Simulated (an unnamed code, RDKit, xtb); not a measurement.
# Isomers of CH6GeO2Si, a sample narrowed down

Which of a sample of isomers of CH6GeO2Si is the most stable in the gas at 298.15 K, and what are its properties? The sample is small against all isomers, and the most stable one of this formula need not be in it.

The funnel: GFN2-xTB relaxations, single points with a density functional, relaxations at r2SCAN-D4/def2-SVP, harmonic vibrations (at GFN2-xTB), and a last energy at a higher level. All values are calculated.

### 1 Candidates

Isomers were taken from a list of plausible structures; this is a sample, not all of them. That gives 4 candidates.

```tsv
label	SMILES	spin
c001	O=[CH][GeH2][SiH2]O	singlet
c212	O=C[Si@@H](O)[GeH3]	singlet
c406	O=[CH][Ge@@H]([OH])[SiH3]	singlet
c474	O=C[SiH2][GeH2][OH]	singlet
```

Candidates are built by distance geometry, with a force field where one applies, in up to four conformers (letters a to d).

### 2 Search with GFN2-xTB

All 12 starts are relaxed the same way. One of them, c001a (taken from a list of positional isomers, embedded by distance geometry and UFF), in full:

File start.xyz:

```xyz
11
c001a
C     -0.011446    -0.035141    -0.960634
Ge    -1.173419     0.368233     0.482194
O      1.065221     0.444476    -1.031029
O     -0.026774     3.442980     0.738965
Si    -1.530408     2.696287     0.587705
H     -0.376232    -0.703191    -1.813732
H     -0.489208    -0.080411     1.790845
H     -2.541682    -0.347644     0.364706
H     -2.158770     3.080302    -0.673575
H     -2.402607     2.985397     1.688700
H      0.451460     3.263800    -0.078098
```

On the command line:

```
$ xtb start.xyz --gfn 2 --opt
```

Log (excerpt; [...] marks lines left out):

```text
* xtb version 6.7.1
[...]
          :  # basis functions                  38          :
[...]
          :  # electrons                        30          :
[...]
          :  Hamiltonian                  GFN2-xTB          :
[...]
          :  net charge                          0          :
          :  unpaired electrons                  0          :
[...]
   *** convergence criteria satisfied after 13 iterations ***
[...]
   *** GEOMETRY OPTIMIZATION CONVERGED AFTER 40 ITERATIONS ***
[...]
   *** convergence criteria satisfied after 3 iterations ***
[...]
         ::                     SUMMARY                     ::
         :::::::::::::::::::::::::::::::::::::::::::::::::::::
         :: total energy             -17.000091737239 Eh    ::
         :: gradient norm              0.000824614484 Eh/a0 ::
         :: HOMO-LUMO gap              2.459548076337 eV    ::
         ::.................................................::
         :: SCC energy               -17.121252700892 Eh    ::
         :: -> isotropic ES            0.050727561995 Eh    ::
         :: -> anisotropic ES         -0.000408790972 Eh    ::
         :: -> anisotropic XC          0.001828622124 Eh    ::
         :: -> dispersion             -0.007094854018 Eh    ::
         :: repulsion energy           0.121160963653 Eh    ::
         :: add. restraining           0.000000000000 Eh    ::
         :: total charge               0.000000000000 e     ::
         :::::::::::::::::::::::::::::::::::::::::::::::::::::
[...]
        15        2.0000           -0.3779556             -10.2847 (HOMO)
        16                         -0.2875688              -7.8251 (LUMO)
[...]
     #   Z          covCN         q      C6AA      α(0)
     1   6 C        2.658     0.137    25.002     8.181
     2  32 Ge       3.683     0.030   171.468    23.515
     3   8 O        0.860    -0.349    20.690     6.099
     4   8 O        1.575    -0.457    22.030     6.334
     5  14 Si       3.540     0.501    99.261    19.205
     6   1 H        0.922     0.025     2.662     2.551
     7   1 H        0.935    -0.036     3.763     3.033
     8   1 H        0.935    -0.038     3.815     3.054
     9   1 H        0.918    -0.077     4.826     3.436
    10   1 H        0.919    -0.077     4.815     3.432
    11   1 H        0.810     0.343     0.605     1.222
[...]
     #   Z sym  total        # sym  WBO       # sym  WBO       # sym  WBO
 ---------------------------------------------------------------------------
     1   6 C    3.803 --     3 O    1.924     6 H    0.935     2 Ge   0.847
     2  32 Ge   3.490 --     8 H    0.868     7 H    0.867     1 C    0.847
                             5 Si   0.684
     3   8 O    2.116 --     1 C    1.924
     4   8 O    2.243 --     5 Si   1.317    11 H    0.832
     5  14 Si   3.907 --     4 O    1.317    10 H    0.869     9 H    0.865
                             2 Ge   0.684
     6   1 H    0.999 --     1 C    0.935
     7   1 H    0.999 --     2 Ge   0.867
     8   1 H    0.999 --     2 Ge   0.868
     9   1 H    0.994 --     5 Si   0.865
    10   1 H    0.994 --     5 Si   0.869
    11   1 H    0.883 --     4 O    0.832
[...]
molecular dipole:
                 x           y           z       tot (Debye)
 q only:       -0.704      -0.052       0.515
   full:       -0.412      -0.299       0.252       1.443
molecular quadrupole (traceless):
[...]
          | TOTAL ENERGY              -17.000091737239 Eh   |
          | GRADIENT NORM               0.000824614484 Eh/α |
          | HOMO-LUMO GAP               2.459548076337 eV   |
           -------------------------------------------------
[...]
```

### 3 The minima found

12 of the 12 relaxations converged. 12 distinct structures remain:

```tsv
label	start	SMILES after	spin	energy (kcal/mol)
c001a	drawn	O=[CH][GeH2][SiH2]O	singlet	0.0
c001d	drawn	O=[CH][GeH2][SiH2]O	singlet	2.1
c001c	drawn	O=[CH][GeH2][SiH2]O	singlet	2.5
c001b	drawn	O=[CH][GeH2][SiH2]O	singlet	3.6
c212a	drawn	O=C[Si@@H](O)[GeH3]	singlet	6.5
c212b	drawn	O=C[Si@@H](O)[GeH3]	singlet	6.5
c406b	drawn	O=[CH][Ge@@H]([OH])[SiH3]	singlet	14.6
c406a	drawn	O=[CH][Ge@@H]([OH])[SiH3]	singlet	15.4
c474a	drawn	O=C[SiH2][GeH2][OH]	singlet	17.6
c474b	drawn	O=C[SiH2][GeH2][OH]	singlet	19.4
c474d	drawn	O=C[SiH2][GeH2][OH]	singlet	20.1
c474c	drawn	O=C[SiH2][GeH2][OH]	singlet	20.9
```

### 4 Screening with a density functional

A choice of the minima (the low ones first, few conformers of a pattern, up to a cap) and the lowest that fell apart get a single point at r2SCAN-D4/def2-SVP on the tight-binding geometry, and one at HF/STO-3G for comparison. The lowest singlets are also tried as triplets at the same geometry (label ending in t). Within 40 kcal/mol but not screened, among others: c001c, c001b, c474d, c474c. The first, c001a:

File input.yaml:

```yaml
crystal:
  periodic: [false, false, false]
  atoms:
    - symbol: C
      position_ang: [0.193419, 0.165405, -0.798998]
    - symbol: Ge
      position_ang: [-1.315764, 0.393003, 0.493586]
    - symbol: O
      position_ang: [0.755278, 1.115858, -1.298539]
    - symbol: O
      position_ang: [-0.347210, 3.405720, -0.045671]
    - symbol: Si
      position_ang: [-1.588635, 2.729907, 0.724423]
    - symbol: H
      position_ang: [0.540574, -0.852818, -1.069858]
    - symbol: H
      position_ang: [-0.883086, -0.505357, 1.633110]
    - symbol: H
      position_ang: [-2.388139, -0.475549, -0.130167]
    - symbol: H
      position_ang: [-2.852848, 3.129645, 0.101748]
    - symbol: H
      position_ang: [-1.505892, 3.137705, 2.123878]
    - symbol: H
      position_ang: [0.198439, 2.871570, -0.637464]
basis:
  gaussian: {orbitals: def2-SVP}
hamiltonian: {xc: r2scan, dispersion: d4}
output: {orbitals: {seedname: orbitals}}
scf: {lower_state_search: "off"}
```

On the command line:

```
$ dft run input.yaml --threads 2 --pin off --max-ram 5220MiB --events-out events.jsonl --progress --plain --runs-dir runs
```

Log (excerpt; [...] marks lines left out):

```text
Warning: RAYON_NUM_THREADS=2 ignored (pool sized by the plan → 2); use --threads N
Functional definition: r2SCAN
  name "r2SCAN"
[...]
1339 factors; their error is unknown
[...]
mean field -69607.68760911 eV, -2558.0353378494 hartree, gradient 5.8e-6 eV, S^2 0.000000; 0 other end points of the search recorded, 0 dependent functions left out
reference -69607.68761961 eV, -2558.0353382355 hartree; 37, 37 occupied and 85, 85 virtual orbitals, 1339 factors
Total energy: -69607.74982456 eV, -2558.0376242252 hartree
Checks for a lower state left out: stability, starts, cluster_reference, orbital_swaps, neighbouring_geometries, increment
```

It took 1.8 s on 2 threads of Intel Xeon Platinum 8488C (Sapphire Rapids), shared host; peak memory 0.18 GiB.

Relative energies in kcal/mol, each column from its lowest structure that stays in one piece:

```tsv
label	SMILES	spin	GFN2-xTB	HF/STO-3G	r2SCAN-D4/def2-SVP
c001a	O=[CH][GeH2][SiH2]O	singlet	0.0	6.4	0.0
c212a	O=C[Si@@H](O)[GeH3]	singlet	6.5	0.0	1.7
c001d	O=[CH][GeH2][SiH2]O	singlet	2.1	6.3	3.4
c212b	O=C[Si@@H](O)[GeH3]	singlet	6.5	3.4	4.1
c406b	O=[CH][Ge@@H]([OH])[SiH3]	singlet	14.6	9.8	14.0
c474a	O=C[SiH2][GeH2][OH]	singlet	17.6	6.1	14.4
c406a	O=[CH][Ge@@H]([OH])[SiH3]	singlet	15.4	10.3	15.9
c474b	O=C[SiH2][GeH2][OH]	singlet	19.4	9.8	18.7
c212at	O=C[Si@@H](O)[GeH3]	triplet	–	–	56.6
c001at	O=[CH][GeH2][SiH2]O	triplet	–	–	60.2
```

### 5 Refinement at r2SCAN-D4/def2-SVP

4 candidates are relaxed at r2SCAN-D4/def2-SVP (chosen among the lowest in one piece, one conformer a pattern). The first, c001a:

File input.yaml:

```yaml
crystal:
  periodic: [false, false, false]
  atoms:
    - {symbol: C, position_ang: [0.193419, 0.165405, -0.798998]}
    - {symbol: Ge, position_ang: [-1.315764, 0.393003, 0.493586]}
    - {symbol: O, position_ang: [0.755278, 1.115858, -1.298539]}
    - {symbol: O, position_ang: [-0.347210, 3.405720, -0.045671]}
    - {symbol: Si, position_ang: [-1.588635, 2.729907, 0.724423]}
    - {symbol: H, position_ang: [0.540574, -0.852818, -1.069858]}
    - {symbol: H, position_ang: [-0.883086, -0.505357, 1.633110]}
    - {symbol: H, position_ang: [-2.388139, -0.475549, -0.130167]}
    - {symbol: H, position_ang: [-2.852848, 3.129645, 0.101748]}
    - {symbol: H, position_ang: [-1.505892, 3.137705, 2.123878]}
    - {symbol: H, position_ang: [0.198439, 2.871570, -0.637464]}
basis:
  gaussian: {orbitals: def2-SVP}
hamiltonian: {xc: r2scan, dispersion: d4}
scf: {lower_state_search: off}
relax: {f_tol: 0.006}
```

On the command line:

```
$ dft run input.yaml --threads 2 --pin off --max-ram 5220MiB --events-out events.jsonl --progress --plain --runs-dir runs
```

Log (excerpt; [...] marks lines left out):

```text
Warning: RAYON_NUM_THREADS=2 ignored (pool sized by the plan → 2); use --threads N
[...]
Functional definition: r2SCAN
  name "r2SCAN"
[...]
1339 factors; their error is unknown
[...]
mean field -69607.68760902 eV, -2558.0353378462 hartree, gradient 6.1e-6 eV, S^2 0.000000; 0 other end points of the search recorded, 0 dependent functions left out
[...]
reference -69607.68761952 eV, -2558.0353382323 hartree; 37, 37 occupied and 85, 85 virtual orbitals, 1339 factors
relax step   1: F+E_penalty+E_count = -69607.74981397 eV  Δ(F+E_penalty+E_count) = +0.000e0 eV  max|allowed force component| = 1.224e0 eV/Å  Δτ_max = 0.0000 Å  (17 SCF iters, accepted)
[...]
relax step   6: F+E_penalty+E_count = -69607.91710062 eV  Δ(F+E_penalty+E_count) = -2.981e-3 eV  max|allowed force component| = 6.842e-2 eV/Å  Δτ_max = 0.0957 Å  (19 SCF iters, accepted)
[...]
Atom 2 at     0.756460     1.147271    -1.291146 Å, force     0.000335     0.002088     0.000491 eV/Å
Atom 3 at    -0.105295     3.326863     0.308960 Å, force     0.001733     0.001516    -0.001169 eV/Å
Atom 4 at    -1.600691     2.693578     0.661426 Å, force    -0.001526    -0.001493     0.000697 eV/Å
Atom 5 at     0.151604    -0.759224    -1.542901 Å, force    -0.001087    -0.000686     0.000064 eV/Å
Atom 6 at    -0.479077    -0.228738     1.763185 Å, force     0.001231    -0.000420     0.000634 eV/Å
Atom 7 at    -2.428136    -0.614479     0.262420 Å, force    -0.000753    -0.000307    -0.000111 eV/Å
Atom 8 at    -2.663011     3.055525    -0.330296 Å, force    -0.000041     0.000575    -0.000376 eV/Å
Atom 9 at    -2.027291     3.170325     2.005713 Å, force     0.000156     0.000022    -0.000239 eV/Å
Atom 10 at     0.398729     2.781723    -0.326659 Å, force     0.000161    -0.000023     0.000334 eV/Å
Dipole moment:    -0.234322    -0.487125    -0.025131 e Å
Checks for a lower state left out: stability, starts, cluster_reference, orbital_swaps, neighbouring_geometries, increment
```

Run time: 51 s. Hardware: 2 threads of Intel Xeon Platinum 8488C (Sapphire Rapids), shared host; peak memory 0.19 GiB.

Energy change by step (eV): 0.0000, -0.1294, -0.0521, -0.1544, -0.1643, -0.1673, -0.1691, -0.1705, -0.1726, -0.1706, -0.1747, -0.1769, -0.1780, -0.1801, -0.1802, -0.1806, -0.1806, -0.1814, -0.1815, -0.1815, -0.1816, -0.1816.

After the run. Bond lengths: C1–Ge2 2.020 Å, C1–O3 1.214 Å, Ge2–Si5 2.386 Å, O4–Si5 1.662 Å, C1–H6 1.126 Å, Ge2–H7 1.540 Å, Ge2–H8 1.538 Å, Si5–H9 1.498 Å, Si5–H10 1.489 Å, O4–H11 0.977 Å. Some angles: C1–Ge2–Si5 101.0°, Ge2–C1–O3 121.6°, Ge2–Si5–O4 103.7°, C1–Ge2–H7 104.0°, C1–Ge2–H8 108.1°, Si5–Ge2–H7 113.6°, Si5–Ge2–H8 120.5°, Ge2–C1–H6 119.5°, O3–C1–H6 118.9°, Ge2–Si5–H9 108.2°.

### 6 After refinement

```tsv
label	spin	r2SCAN-D4/def2-SVP (kcal/mol)	r2SCAN-D4/def2-SVP, relaxed (kcal/mol)	time
c001a	singlet	0.0	0.0	51 s
c212a	singlet	1.7	0.5	38 s
c474a	singlet	14.4	13.9	42 s
c406b	singlet	14.0	14.8	38 s
```

c001a: Bond lengths: C1–Ge2 2.020 Å, C1–O3 1.214 Å, Ge2–Si5 2.386 Å, O4–Si5 1.662 Å, C1–H6 1.126 Å, Ge2–H7 1.540 Å, Ge2–H8 1.538 Å, Si5–H9 1.498 Å, Si5–H10 1.489 Å, O4–H11 0.977 Å. Some angles: C1–Ge2–Si5 101.0°, Ge2–C1–O3 121.6°, Ge2–Si5–O4 103.7°, C1–Ge2–H7 104.0°, C1–Ge2–H8 108.1°, Si5–Ge2–H7 113.6°, Si5–Ge2–H8 120.5°, Ge2–C1–H6 119.5°, O3–C1–H6 118.9°, Ge2–Si5–H9 108.2°.

c212a: Bond lengths: C1–O3 1.218 Å, C1–Si5 1.935 Å, Ge2–Si5 2.381 Å, O4–Si5 1.664 Å, C1–H6 1.126 Å, Si5–H7 1.496 Å, O4–H8 0.975 Å, Ge2–H9 1.539 Å, Ge2–H10 1.536 Å, Ge2–H11 1.536 Å. Some angles: O3–C1–Si5 115.8°, C1–Si5–Ge2 110.9°, C1–Si5–O4 101.2°, Ge2–Si5–O4 112.7°, O3–C1–H6 119.7°, Si5–C1–H6 124.5°, C1–Si5–H7 109.2°, Ge2–Si5–H7 109.9°, O4–Si5–H7 112.6°, Si5–Ge2–H9 110.0°.

c474a: Bond lengths: C1–O3 1.217 Å, Ge2–O4 1.784 Å, C1–Si5 1.946 Å, Ge2–Si5 2.389 Å, C1–H6 1.127 Å, Si5–H7 1.496 Å, Si5–H8 1.496 Å, Ge2–H9 1.544 Å, Ge2–H10 1.534 Å, O4–H11 0.975 Å. Some angles: O3–C1–Si5 121.3°, O4–Ge2–Si5 103.2°, C1–Si5–Ge2 102.2°, O3–C1–H6 118.8°, Si5–C1–H6 119.9°, Ge2–O4–H11 108.6°, O4–Ge2–H9 111.5°, O4–Ge2–H10 106.4°, Si5–Ge2–H9 110.9°, Si5–Ge2–H10 114.8°.

c406b: Bond lengths: C1–Ge2 2.013 Å, C1–O3 1.211 Å, Ge2–O4 1.785 Å, Ge2–Si5 2.385 Å, C1–H6 1.125 Å, Ge2–H7 1.544 Å, O4–H8 0.975 Å, Si5–H9 1.493 Å, Si5–H10 1.495 Å, Si5–H11 1.492 Å. Some angles: C1–Ge2–O4 98.8°, C1–Ge2–Si5 113.8°, O4–Ge2–Si5 110.6°, Ge2–C1–O3 116.1°, C1–Ge2–H7 109.6°, O4–Ge2–H7 110.1°, Si5–Ge2–H7 113.1°, Ge2–C1–H6 123.5°, O3–C1–H6 120.4°, Ge2–O4–H8 105.6°.

(Continued in part 2 of 2.)
